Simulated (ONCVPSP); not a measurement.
# Phosphorus: generating and testing an ONCV potential

Aim: build the potential from the settings below, then test how well it stands in for the atom: other configurations, scattering, ghost states and the plane-wave cutoff that it needs.

Program: ONCVPSP 4.0.1. Reference atom: LDA (Perdew-Wang 92), scalar-relativistic, spherical and spin-unpolarised. All values are calculated.

## Step 1: The design

The settings as typed:

```
element                 : phosphorus (P, Z = 15)
type                    : optimised norm-conserving Vanderbilt (ONCV)
frozen core             : [He]
valence charge          : 13
reference configuration : 2s2 2p6 3s2 3p2.5 (charge +0.5)
partial waves           : 2s+3s: rc 1.00 bohr, ncon 4, nbas 8, qcut 14 1/bohr, 2 projectors; 2p+3p: rc 0.95 bohr, ncon 4, nbas 8, qcut 15.3 1/bohr, 2 projectors; d scattering state at 0.43 Ha: rc 0.80 bohr, ncon 3, nbas 7, qcut 13.5 1/bohr, 2 projectors, debl 0.3 Ha
local potential         : polynomial inside 0.65 bohr (lpopt 4, dvloc0 0 Ha)
core correction         : Teter function, fcfact 6, rcfact 1.5
```

The nodes and maxima of the atom's own shells, from an earlier all-electron run, set the scale for the radii.

All-electron outer shells of the reference configuration (LDA (PZ), scalar-relativistic, ld1.x):

| shell | level (eV) | outermost node (bohr) | outermost maximum (bohr) |
| --- | --- | --- | --- |
| 1s | -2081.16 | – | 0.07 |
| 2s | -178.14 | 0.14 | 0.42 |
| 2p | -129.52 | – | 0.35 |
| 3s | -18.47 | 0.66 | 1.56 |
| 3p | -9.76 | 0.64 | 1.79 |

## Step 2: Generation

Contents of P.dat:

```
# ATOM AND REFERENCE CONFIGURATION
# atsym  z   nc   nv     iexc    psfile
  P 15.00    1    4  -001012      upf
#
#   n    l    f
    1    0    2.00
    2    0    2.00
    2    1    6.00
    3    0    2.00
    3    1    2.50
#
# PSEUDOPOTENTIAL AND OPTIMIZATION
# lmax
    2
#
#   l,   rc,      ep,       ncon, nbas, qcut
    0    1.00    0.00    4    8   14.00
    1    0.95    0.00    4    8   15.30
    2    0.80    0.43    3    7   13.50
#
# LOCAL POTENTIAL
# lloc, lpopt,  rc(5),   dvloc0
    4    4    0.65    0.00
#
# VANDERBILT-KLEINMAN-BYLANDER PROJECTORs
# l, nproj, debl
    0    2    3.50
    1    2    3.80
    2    2    0.30
#
# MODEL CORE CHARGE
# icmod, fcfact, rcfact
    3    6.00    1.50
#
# LOG DERIVATIVE ANALYSIS
# epsh1, epsh2, depsh
   -8.00    5.00    0.04
#
# OUTPUT GRID
# rlmax, drl
    6.00    0.01
#
# TEST CONFIGURATIONS
# ncnf
    4
# nvcnf
#   n    l    f
    4
    2    0    2.00
    2    1    6.00
    3    0    2.00
    3    1    3.00
#
    4
    2    0    2.00
    2    1    6.00
    3    0    2.00
    3    1    2.00
#
    4
    2    0    2.00
    2    1    6.00
    3    0    2.00
    3    1    1.00
#
    4
    2    0    2.00
    2    1    6.00
    3    0    1.00
    3    1    0.00
#
```

On the command line:

```sh
$ oncvpsp.x < P.dat > P.out
```

Output in P.out (without the consistency checks and plot data):

```text
ONCVPSP  (Optimized Norm-Conservinng Vanderbilt PSeudopotential)
scalar-relativistic version 4.0.1

#   n    l    f        energy (Ha)
    1    0    2.00    -7.6480656E+01
    2    0    2.00    -6.5467365E+00
    2    1    6.00    -4.7599634E+00
    3    0    2.00    -6.7861524E-01
    3    1    2.50    -3.5827485E-01

Reference configufation results
  iterations    21
  all-electron total energy (Ha)   -3.40648212D+02

Begin loop to  construct optimized pseudo wave functions
and semi-local pseudopoentials for all angular momenta

Calculating optimized projector #   1

 for l=   0

    Fraction of norm inside rc  0.965452
    Optimizing pswf for qcut=  14.02 a_B^-1,  ecut=  98.23 Ha
    Residual kinetic energy error=  9.68D-09 Ha

    Energy error per electron        Cutoff
         Ha          eV             Ha
         0.01000     0.27211       29.56
         0.00100     0.02721       38.41
         0.00010     0.00272       45.93
         0.00001     0.00027       52.20

Calculating optimized projector #   2

 for l=   0

    Fraction of norm inside rc  0.079179
    Optimizing pswf for qcut=  14.02 a_B^-1,  ecut=  98.23 Ha
    Residual kinetic energy error=  8.64D-08 Ha

    Energy error per electron        Cutoff
         Ha          eV             Ha
         0.01000     0.27211       22.04
         0.00100     0.02721       30.19
         0.00010     0.00272       41.23
         0.00001     0.00027       73.28

Calculating optimized projector #   1

 for l=   1

    Fraction of norm inside rc  0.949812
    Optimizing pswf for qcut=  15.32 a_B^-1,  ecut= 117.35 Ha
    Residual kinetic energy error=  4.28D-06 Ha

    Energy error per electron        Cutoff
         Ha          eV             Ha
         0.01000     0.27211       78.68
         0.00100     0.02721       92.82
         0.00010     0.00272      104.01
         0.00001     0.00027      113.02

Calculating optimized projector #   2

 for l=   1

    Fraction of norm inside rc  0.044526
    Optimizing pswf for qcut=  15.32 a_B^-1,  ecut= 117.35 Ha
    Residual kinetic energy error=  4.17D-06 Ha

    Energy error per electron        Cutoff
         Ha          eV             Ha
         0.01000     0.27211       66.71
         0.00100     0.02721       86.13
         0.00010     0.00272      100.59
         0.00001     0.00027      112.55

   Wellstate for l =  2  n =  3
     eigenvalue =   0.4300
     asymptotic potential =   0.9300
     half-point radius =  2.3981

   Wellstate for l =  2  n =  4
     eigenvalue =   0.7300
     asymptotic potential =   1.2300
     half-point radius =  4.6915

Calculating optimized projector #   1

 for l=   2

    Fraction of norm inside rc  0.036879
    Optimizing pswf for qcut=  13.48 a_B^-1,  ecut=  90.87 Ha
    Residual kinetic energy error=  5.97D-06 Ha

    Energy error per electron        Cutoff
         Ha          eV             Ha
         0.01000     0.27211       28.58
         0.00100     0.02721       51.52
         0.00010     0.00272       70.85
         0.00001     0.00027       86.57

Calculating optimized projector #   2

 for l=   2

    Fraction of norm inside rc  0.020954
    Optimizing pswf for qcut=  13.48 a_B^-1,  ecut=  90.87 Ha
    Residual kinetic energy error=  3.45D-06 Ha

    Energy error per electron        Cutoff
         Ha          eV             Ha
         0.01000     0.27211       23.66
         0.00100     0.02721       46.55
         0.00010     0.00272       67.58
         0.00001     0.00027       83.60

Construct Vanderbilt / Kleinmman-Bylander projectors

B matrix Hermiticity error, ll=   0
   1   2    7.9946E-04

  Orthonormal projector coefficients  3.3170E+00 -1.0212E+00

B matrix Hermiticity error, ll=   1
   1   2    4.4582E-04

  Orthonormal projector coefficients -1.6216E+01 -4.3119E+00

B matrix Hermiticity error, ll=   2
   1   2    2.8408E-06

  Orthonormal projector coefficients -5.4430E+01 -2.9866E+00

Model core correction analysis
  based on d2Exc/dn_idn_j

d2excae - all-electron derivatives

   -8.743422D-02   -8.115771D-02   -6.980040D-03   -4.198829D-03
   -8.115842D-02   -8.886655D-02   -7.146961D-03   -5.134872D-03
   -6.980108D-03   -7.146975D-03   -3.602281D-02   -3.047829D-02
   -4.198947D-03   -5.135018D-03   -3.047929D-02   -2.917500D-02

d2excps - pseudofunction derivatives with no core correction

   -9.210864D-02   -8.673925D-02   -7.933615D-03   -5.044291D-03
   -8.673961D-02   -8.929690D-02   -7.259045D-03   -5.068100D-03
   -7.934025D-03   -7.259067D-03   -3.613112D-02   -3.052906D-02
   -5.044526D-03   -5.068267D-03   -3.053006D-02   -2.917328D-02

rms 2nd derivative error    2.340389E-03

rmatch, rhocmatch    0.1804  130.6202

Teter function model core charge with specified parameters

d2excps - pseudofunction derivatives with core correction

   -8.140535D-02   -8.193637D-02   -6.879767D-03   -4.681835D-03
   -8.193579D-02   -8.641546D-02   -6.799847D-03   -4.856873D-03
   -6.879769D-03   -6.799824D-03   -3.602703D-02   -3.049425D-02
   -4.681959D-03   -4.857012D-03   -3.049525D-02   -2.915770D-02

rms 2nd derivative error    1.666751E-03

Pseudoatom total energy -122.572421

Diagnostic tests using Vanderbilt-Kleinman-Bylander pseudopotentials
  1 or more projectors used as specified by nproj input data

   l    rcore       rmatch      e in        delta e   norm test  slope test

   0   1.0041475   1.0346356  -6.5467365   0.0000080   1.0002958   1.0002658
   0   1.0041475   1.0346356  -0.6786152   0.0000124   1.0000379   1.0000335

   1   0.9515151   0.9804051  -4.7599634  -0.0000094   1.0002066   1.0002130
   1   0.9515151   0.9804051  -0.3582749   0.0000204   1.0000793   1.0000699

   2   0.8047708   0.8292054   0.4300000  -0.0001014   1.0001843   1.0001843
   2   0.8047708   0.8292054   0.7300000  -0.0001100   1.0001921   1.0001921

 Testing for bound ghosts
   n   l    E NL Schr. Eq   E Basis Diag.   E Cutoff

   1   0       -6.546729       -6.546727    261.97
   2   0       -0.678603       -0.536242    261.97

   2   1       -4.759973       -4.759948    335.63
   3   1       -0.358254       -0.053350    335.63

   3   2       -0.032400        0.861502    394.10

 Testing for highly-localized positive-energy ghosts
       l    <radius>/rc     E Basis Diag.   E Cutoff

Test configuration 0

   n   l     f        eae           eps        diff
   1   0  2.0000  -76.48065564
   2   0  2.0000   -6.54673647   -6.54672851    7.97D-06
   2   1  6.0000   -4.75996336   -4.75997273   -9.36D-06
   3   0  2.0000   -0.67861524   -0.67860285    1.24D-05
   3   1  2.5000   -0.35827485   -0.35825443    2.04D-05

    Total energies and differences
      AE_ref= -3.40648212D+02  AE_tst= -3.40648212D+02  dif=  0.00D+00
      PS_ref= -1.22572421D+02  PS_tst= -1.22572421D+02  dif= -1.85D-13
      PSP excitation error=  1.85D-13

Test configuration 1

   n   l     f        eae           eps        diff
   1   0  2.0000  -76.29386425
   2   0  2.0000   -6.36303011   -6.36313184   -1.02D-04
   2   1  6.0000   -4.57593588   -4.57640919   -4.73D-04
   3   0  2.0000   -0.51509877   -0.51508241    1.64D-05
   3   1  3.0000   -0.20567720   -0.20566831    8.89D-06

    Total energies and differences
      AE_ref= -3.40648212D+02  AE_tst= -3.40788524D+02  dif= -1.40D-01
      PS_ref= -1.22572421D+02  PS_tst= -1.22712735D+02  dif= -1.40D-01
      PSP excitation error=  2.02D-06

Test configuration 2

   n   l     f        eae           eps        diff
   1   0  2.0000  -76.69251467
   2   0  2.0000   -6.75345393   -6.75333647    1.17D-04
   2   1  6.0000   -4.96718825   -4.96650721    6.81D-04
   3   0  2.0000   -0.85702788   -0.85701730    1.06D-05
   3   1  2.0000   -0.52553780   -0.52548971    4.81D-05

    Total energies and differences
      AE_ref= -3.40648212D+02  AE_tst= -3.40427834D+02  dif=  2.20D-01
      PS_ref= -1.22572421D+02  PS_tst= -1.22352046D+02  dif=  2.20D-01
      PSP excitation error=  3.19D-06

Test configuration 3

   n   l     f        eae           eps        diff
   1   0  2.0000  -77.18409326
   2   0  2.0000   -7.22761437   -7.22728825    3.26D-04
   2   1  6.0000   -5.44299769   -5.44016602    2.83D-03
   3   0  2.0000   -1.24992856   -1.24989965    2.89D-05
   3   1  1.0000   -0.89633635   -0.89614993    1.86D-04

    Total energies and differences
      AE_ref= -3.40648212D+02  AE_tst= -3.39720632D+02  dif=  9.28D-01
      PS_ref= -1.22572421D+02  PS_tst= -1.21644911D+02  dif=  9.28D-01
      PSP excitation error=  6.98D-05

Test configuration 4

   n   l     f        eae           eps        diff
   1   0  2.0000  -78.44714326
   2   0  2.0000   -8.42488317   -8.42790126   -3.02D-03
   2   1  6.0000   -6.64522743   -6.63872357    6.50D-03
   3   0  1.0000   -2.15623890   -2.15647442   -2.36D-04

    Total energies and differences
      AE_ref= -3.40648212D+02  AE_tst= -3.36704463D+02  dif=  3.94D+00
      PS_ref= -1.22572421D+02  PS_tst= -1.18628897D+02  dif=  3.94D+00
      PSP excitation error=  2.25D-04
```

Wall time 3.5 s (1 thread of Intel Xeon Platinum 8488C, shared host).

All-electron and pseudo partial waves u(r) = r·R(r), from the program's wave files:

| r (bohr) | 2p AE | 2p PS |
| --- | --- | --- |
| 0.050 | 0.1870 | 0.0592 |
| 0.100 | 0.5263 | 0.2263 |
| 0.150 | 0.8489 | 0.4715 |
| 0.200 | 1.0977 | 0.7535 |
| 0.250 | 1.2624 | 1.0280 |
| 0.300 | 1.3510 | 1.2557 |
| 0.350 | 1.3795 | 1.4117 |
| 0.400 | 1.3623 | 1.4841 |
| 0.450 | 1.3136 | 1.4795 |
| 0.500 | 1.2436 | 1.4123 |
| 0.550 | 1.1610 | 1.3046 |
| 0.600 | 1.0718 | 1.1775 |
| 0.650 | 0.9806 | 1.0480 |
| 0.700 | 0.8905 | 0.9271 |
| 0.750 | 0.8036 | 0.8199 |
| 0.800 | 0.7214 | 0.7267 |
| 0.850 | 0.6447 | 0.6457 |
| 0.900 | 0.5740 | 0.5740 |
| 0.950 | 0.5094 | 0.5093 |
| 1.000 | 0.4508 | 0.4507 |
| 1.050 | 0.3979 | 0.3978 |
| 1.100 | 0.3505 | 0.3504 |
| 1.150 | 0.3081 | 0.3081 |
| 1.200 | 0.2704 | 0.2704 |
| 1.250 | 0.2369 | 0.2369 |
| 1.300 | 0.2073 | 0.2073 |

Densities times 4π (e/bohr³); a dash where the program caps the true core:

| r (bohr) | pseudo valence | true core | model core |
| --- | --- | --- | --- |
| 0.050 | 71 | – | 703.2 |
| 0.150 | 116.3 | 315 | 287.7 |
| 0.250 | 147.7 | 18.29 | 39.45 |
| 0.350 | 130 | 1.128 | 0.7527 |
| 0.450 | 84.52 | 0.07251 | 0.01654 |
| 0.550 | 44.48 | 0.004865 | 0.0001061 |
| 0.650 | 21.11 | 0.0003304 | 0.0001088 |
| 0.750 | 10.12 | 2.301e-05 | 6.331e-05 |
| 0.850 | 5.312 | 1.616e-06 | 0 |
| 0.950 | 3.186 | 1e-07 | 0 |
| 1.050 | 2.214 | 0 | 0 |
| 1.150 | 1.749 | 0 | 0 |
| 1.250 | 1.496 | 0 | 0 |

## Step 3: The configuration tests of the same run

Excitation and ionisation energies from 2s2 2p6 3s2 3p2.5, with the error of the potential.

```csv
valence configuration,charge,ΔE all-electron (eV),error AE − PS (meV)
2s2 2p6 3s2 3p3,0,-3.818,+0.1
2s2 2p6 3s2 3p2,+1,5.997,+0.1
2s2 2p6 3s2 3p1,+2,25.241,+1.9
2s2 2p6 3s1 3p0,+4,107.315,+6.1
```

## Step 4: Does it scatter like the atom?

Taken from the files of the generation run. The phase is arctan(r·R′/R) of the radial function R, unwrapped, with energies in Ha. A pole is an energy at which the radial function vanishes at the test radius. The pseudo phase is shifted by a multiple of π to meet the all-electron one at the reference energy. Levels narrower than the energy grid can be missing from the poles. The last column is the largest difference on the grid between −0.5 and +0.5 Ha.

```tsv
channel	radius (bohr)	reference (Ha)	poles AE	poles PS	window around the reference with phases within 0.05 rad (Ha)	largest difference near zero (rad)
s	1.02	-0.68	-5.92	-5.92	the whole range	0.000
p	0.96	-0.36	-4.04	-4.04	the whole range	0.000
d	0.81	0.43	none	none	the whole range	0.000
```

Phases (rad) along the scan:

| E (Ha) | s AE | s PS | d AE | d PS |
| --- | --- | --- | --- | --- |
| -7.96 | 0.640 | 0.640 | 1.164 | 1.164 |
| -7.24 | -0.441 | -0.441 | 1.142 | 1.142 |
| -6.52 | -1.337 | -1.337 | 1.115 | 1.115 |
| -5.80 | -1.601 | -1.601 | 1.085 | 1.085 |
| -5.08 | -1.726 | -1.726 | 1.049 | 1.049 |
| -4.36 | -1.812 | -1.812 | 1.005 | 1.005 |
| -3.64 | -1.886 | -1.886 | 0.953 | 0.953 |
| -2.92 | -1.963 | -1.963 | 0.888 | 0.888 |
| -2.20 | -2.052 | -2.052 | 0.806 | 0.806 |
| -1.48 | -2.166 | -2.167 | 0.701 | 0.701 |
| -0.76 | -2.326 | -2.326 | 0.565 | 0.565 |
| -0.04 | -2.559 | -2.559 | 0.389 | 0.389 |
| 0.68 | -2.898 | -2.898 | 0.168 | 0.168 |
| 1.40 | -3.317 | -3.317 | -0.090 | -0.091 |
| 2.12 | -3.703 | -3.704 | -0.357 | -0.357 |
| 2.84 | -3.982 | -3.984 | -0.600 | -0.600 |
| 3.56 | -4.168 | -4.170 | -0.799 | -0.799 |
| 4.28 | -4.294 | -4.297 | -0.955 | -0.955 |
| 5.00 | -4.384 | -4.387 | -1.075 | -1.075 |

## Step 5: Convergence and ghost test

Read off the output, the cutoffs (Ha) at which the residual kinetic energy of the hardest occupied pseudo-wave falls to 1 and 0.1 mHa per electron: 93 Ha and 104 Ha.

The program's own ghost test: no bound ghost flagged; no localised positive-energy state flagged.

Cutoff (Ha) at which the first wave of each channel reaches a given error (Ha per electron):

| error | s | p | d |
| --- | --- | --- | --- |
| 1.0e-02 | 29.6 | 78.7 | 28.6 |
| 3.2e-03 | 34.1 | 86.6 | 40.1 |
| 1.0e-03 | 38.4 | 92.8 | 51.5 |
| 3.2e-04 | 42.3 | 98.7 | 61.9 |
| 1.0e-04 | 45.9 | 104.0 | 70.8 |
| 3.2e-05 | 49.1 | 108.8 | 79.1 |
| 1.0e-05 | 52.2 | 113.0 | 86.6 |

## Step 6: What came out

| quantity | value |
| --- | --- |
| cutoffs for 1 and 0.1 mHa per electron, occupied waves | 93 Ha and 104 Ha |
| bound ghosts | none found |
| GHOST(+) flags | none at low energy |
| largest test error (AE − PS) | +6.1 meV, for 2s2 2p6 3s1 3p0 |
| largest phase difference near zero energy, channels read | 0.000 rad |
| rms error of d²Exc/dn², without and with the model core | 2.34 and 1.67 mHa |

What this shows: The worst unpolarised test, 2s2 2p6 3s1 3p0, is off by 6.1 meV on 107.3 eV; by total energies transferability rates as good. The potential is very hard: the looser tolerance needs 93 Ha. No bound ghost shows below the valence levels. Near zero energy the phases of the channels with partial waves agree within 0.001 rad. All of this concerns the isolated atom, not yet a solid.
